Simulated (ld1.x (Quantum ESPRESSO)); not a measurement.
**Sn: generating and testing an ultrasoft potential**

Do these settings give a usable potential? It is generated, then checked for transferability, scattering, ghosts and hardness.

Program: ld1.x (Quantum ESPRESSO) 7.5. Reference atom: PBE, scalar-relativistic, spherical and spin-unpolarised. All values are calculated.

### 1 The atom and the settings

Typed settings, in words:

```json
{"element": "tin (Sn, Z = 50)", "type": "ultrasoft", "frozen core": "[Kr]", "valence charge": "14", "reference configuration": "4d10 5s2 5p0 (charge +2)", "partial waves": "5s (bound): rcut 1.60, rcutus 1.85 bohr; 5s channel at 0.5 Ry: rcut 1.60, rcutus 1.85 bohr; 5p (bound, empty): rcut 1.65, rcutus 2.00 bohr; 5p channel at 3.65 Ry: rcut 1.65, rcutus 2.00 bohr; 4d (bound): rcut 1.10, rcutus 1.50 bohr; 4d channel at -2 Ry: rcut 1.10, rcutus 1.50 bohr", "local potential": "all-electron potential smoothed inside 1.35 bohr (lloc = -2)", "core correction": "not asked for", "augmentation charge": "built from norm-conserving waves at rcut, not smoothed further"}
```

The outer shells as boxes (Hund's rule for the drawing; the calculation is spin-unpolarised):

```
[Kr] core
4d [↑↓][↑↓][↑↓][↑↓][↑↓]
5s [↑↓]
5p [  ][  ][  ]
```

### 2 Generating the potential

Sn.in

```
 &input
   title='Sn', zed=50., rel=1, dft='PBE', iswitch=3,
   config='[Kr] 4d10 5s2 5p0',
   nld=3, rlderiv=2.20, eminld=-5.0, emaxld=5.0, deld=0.02
 /
 &inputp
   pseudotype=3, tm=.true., lloc=-2, rcloc=1.35,
   nlcc=.false.,
   file_pseudopw='Sn.UPF', file_wfcaegen='ae.wfc', file_wfcncgen='nc.wfc', file_beta='beta', file_chi='chi', file_wfcusgen='us.wfc'
 /
6
5S  1  0   2.00   0.00  1.60  1.85  0.0
5S  1  0   0.00   0.50  1.60  1.85  0.0
5P  2  1   0.00   0.00  1.65  2.00  0.0
5P  2  1   0.00   3.65  1.65  2.00  0.0
4D  3  2  10.00   0.00  1.10  1.50  0.0
4D  3  2   0.00  -2.00  1.10  1.50  0.0
 &test
   configts(1)='4d10 5s2 5p0'
 /
```

The run is started by

```bash
$ ld1.x < Sn.in > Sn.out
```

What the program wrote to Sn.out (without the banner and most projector matrices):

```text
     Program LD1 v.7.5
     --------------------------- All-electron run ----------------------------

     Sn
     scalar relativistic calculation

     atomic number is 50.00
     dft =PBE   lsd =0 sic =0 latt =0  beta=0.20 tr2=1.0E-14
     Exchange-correlation= PBE
                           (   1   4   3   4   0   0   0)
     mesh =1243 r(mesh) = 100.78374 a.u. xmin = -7.00 dx = 0.01250
     1 Ry =  13.60569312 eV, c = 137.03599908

     n l     nl                  e(Ry)          e(Ha)          e(eV)
     1 0     1S 1( 2.00)     -2133.8080     -1066.9040    -29031.9369
     2 0     2S 1( 2.00)      -323.2215      -161.6108     -4397.6527
     2 1     2P 1( 6.00)      -290.2836      -145.1418     -3949.5100
     3 0     3S 1( 2.00)       -63.4117       -31.7058      -862.7597
     3 1     3P 1( 6.00)       -52.6487       -26.3243      -716.3216
     4 0     4S 1( 2.00)       -11.1266        -5.5633      -151.3854
     4 1     4P 1( 6.00)        -7.8756        -3.9378      -107.1526
     3 2     3D 1(10.00)       -36.0828       -18.0414      -490.9322
     4 2     4D 1(10.00)        -3.1758        -1.5879       -43.2083
     5 0     5S 1( 2.00)        -1.9176        -0.9588       -26.0907
     5 1     5P 1( 0.00)        -1.3077        -0.6538       -17.7915

     final scf error:  5.0E-15 reached in  22 iterations

     Etot =  -12352.880119 Ry,   -6176.440059 Ha, -168069.496084 eV

     Ekin =   12897.704666 Ry,    6448.852333 Ha,  175482.211679 eV
     Encl =  -29810.617128 Ry,  -14905.308564 Ha, -405594.108456 eV
     Eh   =    4888.687094 Ry,    2444.343547 Ha,   66513.976379 eV
     Exc  =    -328.654751 Ry,    -164.327375 Ha,   -4471.575685 eV

     normalization and overlap integrals

     s(1S/1S) =  1.000000  <r> =   0.0291  <r2> =    0.0011  r(max) =   0.0188
     s(2S/2S) =  1.000000  <r> =   0.1255  <r2> =    0.0186  r(max) =   0.1054
     s(2P/2P) =  1.000000  <r> =   0.1096  <r2> =    0.0147  r(max) =   0.0853
     s(3S/3S) =  1.000000  <r> =   0.3393  <r2> =    0.1317  r(max) =   0.3090
     s(3P/3P) =  1.000000  <r> =   0.3377  <r2> =    0.1323  r(max) =   0.3013
     s(4S/4S) =  1.000000  <r> =   0.8185  <r2> =    0.7581  r(max) =   0.7412
     s(4P/4P) =  1.000000  <r> =   0.8856  <r2> =    0.8962  r(max) =   0.7890
     s(3D/3D) =  1.000000  <r> =   0.3146  <r2> =    0.1175  r(max) =   0.2498
     s(4D/4D) =  1.000000  <r> =   1.0912  <r2> =    1.4108  r(max) =   0.8829
     s(5S/5S) =  1.000000  <r> =   2.2162  <r2> =    5.5337  r(max) =   1.9406
     s(5P/5P) =  1.000000  <r> =   2.6767  <r2> =    8.1050  r(max) =   2.3117

     ------------------------ End of All-electron run ------------------------

     --------------------- Generating US pseudopotential ---------------------

      Generating local potential from pseudized AE potential:
      Matching radius rcloc =   1.3500
      Enforcing V''(0)=0 (lloc=-2)

      Local pseudo, rcloc= 1.334 Estimated cut-off energy=    18.01 Ry

      Wfc   5S  rcut= 1.589  Using Troullier-Martins method
      Wfc-us  5S rcutus= 1.846  Estimated cut-off energy=    12.72 Ry

      Wfc   5S  rcut= 1.589  Using Troullier-Martins method
      Wfc-us  5S rcutus= 1.846  Estimated cut-off energy=    16.29 Ry

      Wfc   5P  rcut= 1.670  Using Troullier-Martins method
      Wfc-us  5P rcutus= 1.990  Estimated cut-off energy=    18.14 Ry

      Wfc   5P  rcut= 1.670  Using Troullier-Martins method
      Wfc-us  5P rcutus= 1.990  Estimated cut-off energy=    28.01 Ry

      Wfc   4D  rcut= 1.092  Using Troullier-Martins method
      Wfc-us  4D rcutus= 1.511  Estimated cut-off energy=    51.80 Ry

      Wfc   4D  rcut= 1.092  Using Troullier-Martins method
      Wfc-us  4D rcutus= 1.511  Estimated cut-off energy=    62.74 Ry

     ------------------- End of pseudopotential generation -------------------

     [... the all-electron block is printed once more ...]


     Computing logarithmic derivative in   2.21277
     Computing logarithmic derivative in   2.21277
     Computing the partial wave expansion
     R is outside the sphere for l=    0 j= 0.00
     R is outside the sphere for l=    0 j= 0.00
     R is outside the sphere for l=    1 j= 0.00
     R is outside the sphere for l=    1 j= 0.00
     R is outside the sphere for l=    2 j= 0.00
     R is outside the sphere for l=    2 j= 0.00

     ---------------------- Testing the pseudopotential ----------------------

     Sn
     scalar relativistic calculation

     atomic number is 50.00   valence charge is 14.00
     dft =PBE   lsd =0 sic =0 latt =0  beta=0.20 tr2=1.0E-14
     mesh =1243 r(mesh) = 100.78374 xmin = -7.00 dx = 0.01250

     n l     nl             e AE (Ry)        e PS (Ry)    De AE-PS (Ry)
     3 2     4D   1(10.00)       -3.17575       -3.17576        0.00001
     1 0     5S   1( 2.00)       -1.91763       -1.91764        0.00001
     2 1     5P   1( 0.00)       -1.30765       -1.30765        0.00000

     eps = 3.4E-16  iter =  4

     Etot =  -12352.880119 Ry,   -6176.440059 Ha, -168069.496084 eV
     Etotps =  -134.488326 Ry,     -67.244163 Ha,   -1829.806888 eV

     Ekin =      62.455428 Ry,      31.227714 Ha,     849.749381 eV
     Encl =    -291.363814 Ry,    -145.681907 Ha,   -3964.206641 eV
     Ehrt =     103.516219 Ry,      51.758109 Ha,    1408.409909 eV
     Ecxc =     -15.476850 Ry,      -7.738425 Ha,    -210.573267 eV
     Epseu=       6.380692 Ry,       3.190346 Ha,      86.813731 eV

     ---------------------- End of pseudopotential test ----------------------
```

Wall time 2.2 s (1 thread of Neoverse-N1, shared host). (Generation and the later configuration tests together.)

All-electron and pseudo partial waves u(r) = r·R(r), from the program's wave files:

| r (bohr) | 4d AE | 4d PS |
| --- | --- | --- |
| 0.100 | -0.2988 | 0.0036 |
| 0.200 | -0.5452 | 0.0280 |
| 0.300 | -0.3486 | 0.0882 |
| 0.400 | 0.0496 | 0.1901 |
| 0.500 | 0.4411 | 0.3282 |
| 0.600 | 0.7385 | 0.4873 |
| 0.700 | 0.9257 | 0.6459 |
| 0.800 | 1.0174 | 0.7819 |
| 0.900 | 1.0381 | 0.8773 |
| 1.000 | 1.0114 | 0.9227 |
| 1.100 | 0.9558 | 0.9187 |
| 1.200 | 0.8846 | 0.8750 |
| 1.300 | 0.8067 | 0.8063 |
| 1.400 | 0.7277 | 0.7281 |
| 1.500 | 0.6511 | 0.6511 |
| 1.600 | 0.5790 | 0.5790 |
| 1.700 | 0.5124 | 0.5124 |
| 1.800 | 0.4516 | 0.4516 |
| 1.900 | 0.3968 | 0.3968 |
| 2.000 | 0.3477 | 0.3477 |
| 2.100 | 0.3040 | 0.3040 |
| 2.200 | 0.2651 | 0.2651 |
| 2.300 | 0.2309 | 0.2309 |
| 2.400 | 0.2007 | 0.2007 |
| 2.500 | 0.1742 | 0.1742 |
| 2.600 | 0.1510 | 0.1510 |

### 3 Transferability test

Sn.test.in

```
 &input
   title='Sn', zed=50., rel=1, dft='PBE', iswitch=2,
   config='[Kr] 4d10 5s2 5p0'
 /
 &test
   file_pseudo='Sn.UPF', nconf=8,
   configts(1)='4d10 5s2 5p0',
   configts(2)='4d10 5s2 5p2',
   configts(3)='4d10 5s2 5p1',
   configts(4)='4d10 5s1 5p0',
   configts(5)='4d9 5s2 5p3',
   configts(6)='4d9 5s2 5p2',
   configts(7)='4d10 5s0 5p0',
   configts(8)='4d10 5s0 5p4'
 /
```

The run is started by

```bash
$ ld1.x < Sn.test.in > Sn.test.out
```

Sn.test.out, the pseudopotential blocks:

```text
     ---------------------- Testing the pseudopotential ----------------------

     Sn
     scalar relativistic calculation

     atomic number is 50.00   valence charge is 14.00
     dft =PBE   lsd =0 sic =0 latt =0  beta=0.20 tr2=1.0E-14
     mesh =1243 r(mesh) = 100.78374 xmin = -7.00 dx = 0.01250

     n l     nl             e AE (Ry)        e PS (Ry)    De AE-PS (Ry)
     3 2     4D   1(10.00)       -3.17575       -3.17576        0.00001
     1 0     5S   1( 2.00)       -1.91763       -1.91764        0.00001
     2 1     5P   1( 0.00)       -1.30765       -1.30765        0.00000

     eps = 3.2E-16  iter =  4

     Etot =  -12352.880119 Ry,   -6176.440059 Ha, -168069.496083 eV
     Etotps =  -134.488326 Ry,     -67.244163 Ha,   -1829.806887 eV

     Ekin =      62.455428 Ry,      31.227714 Ha,     849.749381 eV
     Encl =    -291.363814 Ry,    -145.681907 Ha,   -3964.206641 eV
     Ehrt =     103.516219 Ry,      51.758109 Ha,    1408.409909 eV
     Ecxc =     -15.476850 Ry,      -7.738425 Ha,    -210.573267 eV
     Epseu=       6.380692 Ry,       3.190346 Ha,      86.813731 eV

     ---------------------- End of pseudopotential test ----------------------

     ---------------------- Testing the pseudopotential ----------------------

     Sn
     [...]
     n l     nl             e AE (Ry)        e PS (Ry)    De AE-PS (Ry)
     3 2     4D   1(10.00)       -1.89914       -1.90018        0.00104
     1 0     5S   1( 2.00)       -0.77532       -0.77601        0.00068
     2 1     5P   1( 2.00)       -0.27151       -0.27210        0.00059

     eps = 2.3E-15  iter = 12

     Etot =  -12354.410875 Ry,   -6177.205437 Ha, -168090.323077 eV
     Etotps =  -136.020696 Ry,     -68.010348 Ha,   -1850.655844 eV
     dEtot_ae =      -1.530756 Ry
     dEtot_ps =      -1.532370 Ry,   Delta E=       0.001614 Ry

     [...]
     ---------------------- End of pseudopotential test ----------------------

     ---------------------- Testing the pseudopotential ----------------------

     Sn
     [...]
     n l     nl             e AE (Ry)        e PS (Ry)    De AE-PS (Ry)
     3 2     4D   1(10.00)       -2.48469       -2.48563        0.00095
     1 0     5S   1( 2.00)       -1.30909       -1.30993        0.00085
     2 1     5P   1( 1.00)       -0.75374       -0.75452        0.00078

     eps = 9.9E-15  iter = 14

     Etot =  -12353.905608 Ry,   -6176.952804 Ha, -168083.448573 eV
     Etotps =  -135.514585 Ry,     -67.757292 Ha,   -1843.769852 eV
     dEtot_ae =      -1.025489 Ry
     dEtot_ps =      -1.026259 Ry,   Delta E=       0.000770 Ry

     [...]
     ---------------------- End of pseudopotential test ----------------------

     ---------------------- Testing the pseudopotential ----------------------

     Sn
     [...]
     n l     nl             e AE (Ry)        e PS (Ry)    De AE-PS (Ry)
     3 2     4D   1(10.00)       -4.04706       -4.04372       -0.00335
     1 0     5S   1( 1.00)       -2.64311       -2.63921       -0.00390
     2 1     5P   1( 0.00)       -1.96962       -1.96630       -0.00332

     eps = 7.9E-15  iter = 12

     Etot =  -12350.603760 Ry,   -6175.301880 Ha, -168038.524645 eV
     Etotps =  -132.213143 Ry,     -66.106572 Ha,   -1798.851452 eV
     dEtot_ae =       2.276359 Ry
     dEtot_ps =       2.275183 Ry,   Delta E=       0.001176 Ry

     [...]
     ---------------------- End of pseudopotential test ----------------------

     ---------------------- Testing the pseudopotential ----------------------

     Sn
     [...]
     n l     nl             e AE (Ry)        e PS (Ry)    De AE-PS (Ry)
     3 2     4D   1( 9.00)       -2.32176       -2.34107        0.01931  !
     1 0     5S   1( 2.00)       -0.91758       -0.91719       -0.00039
     2 1     5P   1( 3.00)       -0.35217       -0.35250        0.00033

     eps = 6.6E-15  iter = 26

     Etot =  -12352.612679 Ry,   -6176.306339 Ha, -168065.857372 eV
     Etotps =  -134.212512 Ry,     -67.106256 Ha,   -1826.054247 eV
     dEtot_ae =       0.267440 Ry
     dEtot_ps =       0.275814 Ry,   Delta E=      -0.008374 Ry

     [...]
     ---------------------- End of pseudopotential test ----------------------

     ---------------------- Testing the pseudopotential ----------------------

     Sn
     [...]
     n l     nl             e AE (Ry)        e PS (Ry)    De AE-PS (Ry)
     3 2     4D   1( 9.00)       -2.93573       -2.95489        0.01916  !
     1 0     5S   1( 2.00)       -1.48133       -1.48087       -0.00046
     2 1     5P   1( 2.00)       -0.87023       -0.87068        0.00044

     eps = 2.1E-15  iter = 14

     Etot =  -12352.008099 Ry,   -6176.004049 Ha, -168057.631642 eV
     Etotps =  -133.607398 Ry,     -66.803699 Ha,   -1817.821250 eV
     dEtot_ae =       0.872020 Ry
     dEtot_ps =       0.880928 Ry,   Delta E=      -0.008908 Ry

     [...]
     ---------------------- End of pseudopotential test ----------------------

     ---------------------- Testing the pseudopotential ----------------------

     Sn
     [...]
     n l     nl             e AE (Ry)        e PS (Ry)    De AE-PS (Ry)
     3 2     4D   1(10.00)       -4.97482       -4.96497       -0.00985  !
     1 0     5S   1( 0.00)       -3.40799       -3.39588       -0.01211  !
     2 1     5P   1( 0.00)       -2.67002       -2.65994       -0.01008  !

     eps = 1.4E-15  iter =  7

     Etot =  -12347.581115 Ry,   -6173.790558 Ha, -167997.399466 eV
     Etotps =  -129.197658 Ry,     -64.598829 Ha,   -1757.823682 eV
     dEtot_ae =       5.299004 Ry
     dEtot_ps =       5.290668 Ry,   Delta E=       0.008336 Ry

     [...]
     ---------------------- End of pseudopotential test ----------------------

     ---------------------- Testing the pseudopotential ----------------------

     Sn
     [...]
     n l     nl             e AE (Ry)        e PS (Ry)    De AE-PS (Ry)
     3 2     4D   1(10.00)       -2.10929       -2.10932        0.00003
     1 0     5S   1( 0.00)       -0.89659       -0.89673        0.00013
     2 1     5P   1( 4.00)       -0.35892       -0.35941        0.00048

     eps = 7.7E-15  iter = 18

     Etot =  -12353.368240 Ry,   -6176.684120 Ha, -168076.137310 eV
     Etotps =  -134.978109 Ry,     -67.489054 Ha,   -1836.470726 eV
     dEtot_ae =      -0.488121 Ry
     dEtot_ps =      -0.489783 Ry,   Delta E=       0.001662 Ry

     [...]
     ---------------------- End of pseudopotential test ----------------------
```

Excitation and ionisation energies from 4d10 5s2 5p0, with the error of the potential.

```csv
valence configuration,charge,ΔE all-electron (eV),error AE − PS (meV)
4d10 5s2 5p2,0,-20.827,+22
4d10 5s2 5p1,+1,-13.952,+10
4d10 5s1 5p0,+3,30.971,+16
4d9 5s2 5p3,0,3.639,-114
4d9 5s2 5p2,+1,11.864,-121
4d10 5s0 5p0,+4,72.097,+113
4d10 5s0 5p4,0,-6.641,+23
```

### 4 Logarithmic derivatives

Taken from the files of the generation run. The phase is arctan(r·u′/u) with u = r·R, unwrapped, with energies in Ry. A pole is an energy at which the radial function vanishes at the test radius. The pseudo phase is shifted by a multiple of π to meet the all-electron one at the reference energy. Levels narrower than the energy grid can be missing from the poles. The last column is the largest difference on the grid between −1 and +1 Ry.

| channel | radius (bohr) | reference (Ry) | poles AE | poles PS | window around the reference with phases within 0.05 rad (Ry) | largest difference near zero (rad) |
| --- | --- | --- | --- | --- | --- | --- |
| s | 2.21 | -1.92 | 0.91 | -2.37, 0.91 | above -2.3 | 0.000 |
| p | 2.21 | -1.31 | 2.56 | 2.52 | the whole range | 0.004 |
| d | 2.21 | -3.18 | -2.96 | -2.96 | the whole range | 0.001 |

Phases (rad) along the scan:

| E (Ry) | p AE | p PS | d AE | d PS |
| --- | --- | --- | --- | --- |
| -5.00 | 1.310 | 1.305 | 1.312 | 1.312 |
| -4.48 | 1.284 | 1.279 | 1.274 | 1.274 |
| -3.96 | 1.249 | 1.245 | 1.191 | 1.191 |
| -3.44 | 1.201 | 1.197 | 0.601 | 0.601 |
| -2.92 | 1.129 | 1.126 | -1.597 | -1.597 |
| -2.40 | 1.010 | 1.008 | -1.752 | -1.752 |
| -1.88 | 0.785 | 0.784 | -1.823 | -1.823 |
| -1.36 | 0.294 | 0.294 | -1.887 | -1.887 |
| -0.84 | -0.499 | -0.500 | -1.966 | -1.966 |
| -0.32 | -1.017 | -1.021 | -2.083 | -2.083 |
| 0.20 | -1.256 | -1.259 | -2.288 | -2.289 |
| 0.72 | -1.381 | -1.384 | -2.713 | -2.714 |
| 1.24 | -1.458 | -1.461 | -3.455 | -3.456 |
| 1.76 | -1.511 | -1.514 | -4.035 | -4.036 |
| 2.28 | -1.552 | -1.555 | -4.314 | -4.314 |
| 2.80 | -1.586 | -1.588 | -4.458 | -4.458 |
| 3.32 | -1.615 | -1.617 | -4.545 | -4.545 |
| 3.84 | -1.644 | -1.644 | -4.604 | -4.603 |
| 4.36 | -1.672 | -1.671 | -4.647 | -4.646 |
| 4.88 | -1.703 | -1.700 | -4.681 | -4.681 |

### 5 Plane-wave convergence, by spherical Bessel functions

This step uses the generator's waves and projectors in a separate script. Basis: spherical Bessel functions vanishing at 20 bohr, q² up to the cutoff; potential fixed at the reference.

All-electron valence levels (Ry): 5s -1.9176, 5p -1.3076, 4d -3.1757. The lowest levels of each channel (Ry) by cutoff; the last column sums, over occupied levels, occupation times the distance from the level at 400 Ry. A positive value at high cutoff is not a bound level.

| cutoff (Ry) | s #1 | s #2 | p #1 | d #1 | f #1 | Σ f·Δε (mRy) |
| --- | --- | --- | --- | --- | --- | --- |
| 8 | -1.9072 | -0.6579 | -1.2958 | -1.2321 | -0.3082 | 19457.6 |
| 18 | -1.9223 | -1.7880 | -1.3078 | -2.4705 | -0.3102 | 7062.7 |
| 35 | -2.6424 | -1.9175 | -1.3079 | -3.1396 | -0.3106 | 361.7 |
| 55 | -2.6528 | -1.9176 | -1.3079 | -3.1747 | -0.3106 | 11.3 |
| 60 | -2.6534 | -1.9176 | -1.3079 | -3.1748 | -0.3106 | 9.9 |
| 90 | -2.6544 | -1.9176 | -1.3079 | -3.1757 | -0.3106 | 1.2 |
| 110 | -2.6544 | -1.9176 | -1.3079 | -3.1757 | -0.3106 | 0.7 |
| 140 | -2.6544 | -1.9176 | -1.3079 | -3.1757 | -0.3106 | 0.3 |
| 400 | -2.6544 | -1.9176 | -1.3079 | -3.1758 | -0.3106 | 0.0 |

The sum stays within 10 mRy from 60 Ry and within 1 mRy from 110 Ry. The sum leaves out empty levels, which can need more. Ghost test: ghost state, bound below the all-electron valence or empty levels of the same l: s at -36.1 eV.

### 6 Outcome

| quantity | value |
| --- | --- |
| cutoffs for 10 and 1 mRy, occupied levels | 60 Ry and 110 Ry |
| bound ghosts | s at -36.11 eV |
| largest test error (AE − PS) | -121 meV, for 4d9 5s2 5p2 |
| largest phase difference near zero energy, channels read | 0.004 rad |
| lowest eigenvalue of the overlap (Bessel basis) | 0.426 (s) |

What this shows: A bound ghost (s) makes it unfit for use: electrons can fall into a state that the atom doesn't have. By total energies transferability is poor: the largest error is 121 meV on 11.9 eV, for 4d9 5s2 5p2. It counts as of middling hardness, with 60 Ry needed at the looser tolerance. The slowest occupied level is 4d: taken alone it needs 60 Ry to come within 1 mRy, against 25 Ry for 5s. Near zero energy the phases of the channels with partial waves agree within 0.004 rad. The pseudo curves have a pole with no partner nearby in the atom's: s at -2.37 Ry. These are tests on the free atom; a crystal test is still owed.
